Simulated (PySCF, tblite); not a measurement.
# C4H5F3OSe: geometry, infrared bands and NMR shifts

What infrared bands and NMR shifts should C4H5F3OSe (`CO/C(F)=C(\F)[Se]CF`) show?

Programs: tblite 0.8.0 and PySCF 2.14.0, with density-fitted response routines of our own. Each step states its level of theory. These are calculated values for one molecule in the gas phase, unless marked as measured. Atoms count from 0, in the outputs and in this text.

### Step 1. Starting geometry

14 atoms, charge 0, multiplicity 1; geometry from: force field or distance geometry start.

Bonds of the start (Å): C0–O1 1.43, O1–C2 1.37, C2–F3 1.38, C2–C4 1.33, C4–F5 1.36, C4–Se6 1.93, Se6–C7 1.92, C7–F8 1.40, C0–H9 1.11, C0–H10 1.12, C0–H11 1.10, C7–H12 1.12, C7–H13 1.11.

### Step 2. Optimising the geometry with GFN2-xTB

The job: settings as JSON, then the geometry in Å.

```
{"job": {"kind": "relax", "xc": "GFN2-xTB", "basis": "xTB"}, "charge": 0, "multiplicity": 1}
C      2.742500     0.329200     0.245600
O      2.018100    -0.901900     0.226500
C      0.697800    -0.815600    -0.133000
F      0.358300    -0.263600    -1.350800
C     -0.314800    -1.224700     0.628800
F     -0.043100    -1.773900     1.838100
Se    -2.127000    -1.034300    -0.012000
C     -2.859000     0.686500     0.433800
F     -4.173300     0.521500     0.872100
H      3.775600     0.074100     0.569800
H      2.314500     1.054400     0.983100
H      2.799300     0.756700    -0.771100
H     -2.943800     1.366100    -0.451800
H     -2.245600     1.225000     1.178800
```

Started as:

```console
$ OMP_NUM_THREADS=1 python probes_run.py task.json out
```

The driver reads the jobs from task.json and runs them one after another.

**Question.** This job is followed by: GFN2-xTB harmonic vibrations, gas phase; GIAO PBE0/pcSseg-1 NMR shielding, non-relativistic, gas phase. What will the session give for the following? strongest single infrared mode (GFN2-xTB); zero-point energy (GFN2-xTB); 13C shifts against TMS (PBE0/pcSseg-1); 1H shifts against TMS (PBE0/pcSseg-1, means over atoms taken as alike); 17O shifts against H2O (PBE0/pcSseg-1); 19F shifts against CFCl3 (PBE0/pcSseg-1); 77Se shifts against Me2Se (PBE0/pcSseg-1).

**Answer**, as computed:

| quantity | value |
| --- | --- |
| strongest single infrared mode (GFN2-xTB) | 1229 cm⁻¹, 276 km/mol |
| zero-point energy (GFN2-xTB) | 53.5 kcal/mol |
| 13C shifts against TMS (PBE0/pcSseg-1) | 166.0, 137.5, 92.9, 56.1 ppm |
| 1H shifts against TMS (PBE0/pcSseg-1, means over atoms taken as alike) | 6.08, 4.07 ppm |
| 17O shifts against H2O (PBE0/pcSseg-1) | 98.0 ppm |
| 19F shifts against CFCl3 (PBE0/pcSseg-1) | -129.4, -174.9, -220.9 ppm |
| 77Se shifts against Me2Se (PBE0/pcSseg-1) | 362 ppm |

In words: Over 202 steps the energy fell by 0.564 eV; of the close pairs, Se6–C7 changed most, 1.922 to 1.980 Å. All 36 modes are real, so the xTB geometry is a minimum. The strongest single mode, at 1229 cm⁻¹, moves mainly C2 and O1. GFN2-xTB is a fitted tight-binding method: band positions and strengths are rough. Its intensities can rank the bands wrongly. The most deshielded carbon is C2 (alkene carbon bearing oxygen), at 166.0 ppm: an sp2 carbon further deshielded by the attached heteroatom. H12, H13 (mean) (hydrogen on an sp3 CH2 bonded to F and Se) lies farthest downfield among hydrogen, at 6.08 ppm; its carbon carries F, hence the downfield position. At PBE0/pcSseg-1: The largest span, 769 ppm, is at Se6, where the paramagnetic term is -1602 ppm. Spin-orbit coupling is left out, which matters for shieldings and couplings at and beside the heavy atoms.

Wall-clock times with 14 atoms in the input: PBE0/pcSseg-1 NMR shielding in PySCF, 24 s, on one thread of Intel Xeon 6975P-C. The times give a sense of scale. The hosts were shared, so the times are rough.
